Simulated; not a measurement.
# CH7AlOSi: the cost of one run

Computed with an electronic-structure code, Gaussian basis. Level: PBE0-D4, def2-SVP first, then def2-TZVP.

76 further runs of the same task are left out: 76 set aside as unsound or not needed.

**1. Where the work starts**

The guess: 11 atoms, charge 0, spin multiplicity 1.

Atoms are counted from 1 here; the program's logs count them from 0.

Bond lengths: Al1–Si2 2.742 Å, Al1–C3 1.919 Å, Al1–O5 1.653 Å, Si2–H4 1.691 Å, Si2–H6 1.475 Å, Si2–H7 1.477 Å, Si2–H8 1.475 Å, C3–H9 1.097 Å, C3–H10 1.097 Å, O5–H11 0.950 Å. Angles: Si2–Al1–C3 91.0°, Si2–Al1–O5 110.4°, C3–Al1–O5 158.6°, Al1–Si2–H4 48.8°, Al1–Si2–H6 96.6°, Al1–Si2–H7 147.4°, Al1–Si2–H8 96.9°, H4–Si2–H6 121.3°, H4–Si2–H7 98.6°, H4–Si2–H8 121.7°, H6–Si2–H7 102.7°, H6–Si2–H8 105.9°, H7–Si2–H8 102.7°, Al1–C3–H9 117.4°, Al1–C3–H10 119.2°, H9–C3–H10 105.4°, Al1–O5–H11 178.6°.

Coordinates:

```xyz
11
CH7AlOSi
Al   -0.6736    0.6426    0.5996
Si    1.3087   -1.0450   -0.2604
C    -1.3538    0.8092   -1.1869
H     0.0764   -0.2526   -1.1050
O    -0.5657    0.8736    2.2331
H     1.0113   -2.1474    0.6734
H     1.9393   -1.7452   -1.3972
H     2.4395   -0.3071    0.3325
H    -2.3460    0.3872   -1.3901
H    -1.3501    1.7932   -1.6711
H    -0.4860    0.9916    3.1722
```

Distances that are to change: Si2–H4 1.69 Å, Al1–Si2 2.74 Å, C3–H4 1.78 Å.

**2. Constrained relaxation of the guess**

Contents of hold/in.yaml:

```yaml
crystal:
  periodic: [false, false, false]
  atoms:
    - {symbol: Al, position_ang: [-0.673600, 0.642600, 0.599600]}
    - {symbol: Si, position_ang: [1.308700, -1.045000, -0.260400]}
    - {symbol: C, position_ang: [-1.353800, 0.809200, -1.186900]}
    - {symbol: H, position_ang: [0.076400, -0.252600, -1.105000]}
    - {symbol: O, position_ang: [-0.565700, 0.873600, 2.233100]}
    - {symbol: H, position_ang: [1.011300, -2.147400, 0.673400]}
    - {symbol: H, position_ang: [1.939300, -1.745200, -1.397200]}
    - {symbol: H, position_ang: [2.439500, -0.307100, 0.332500]}
    - {symbol: H, position_ang: [-2.346000, 0.387200, -1.390100]}
    - {symbol: H, position_ang: [-1.350100, 1.793200, -1.671100]}
    - {symbol: H, position_ang: [-0.486000, 0.991600, 3.172200]}
basis:
  gaussian: {orbitals: def2-SVP}
hamiltonian: {xc: pbe0, dispersion: d4}
relax: {f_tol: 0.04, max_steps: 150, escape_saddle: false, constraints: [{distance: [1, 3]}, {distance: [0, 1]}, {distance: [2, 3]}]}
```

Started as:

```sh
$ dft run in.yaml --threads 4 --pin off --events-out ev --progress --plain --max-ram 9574MiB
```

**Question.** How long does this run take on 4 threads of Arm Neoverse V1, shared host?

About 41 s.
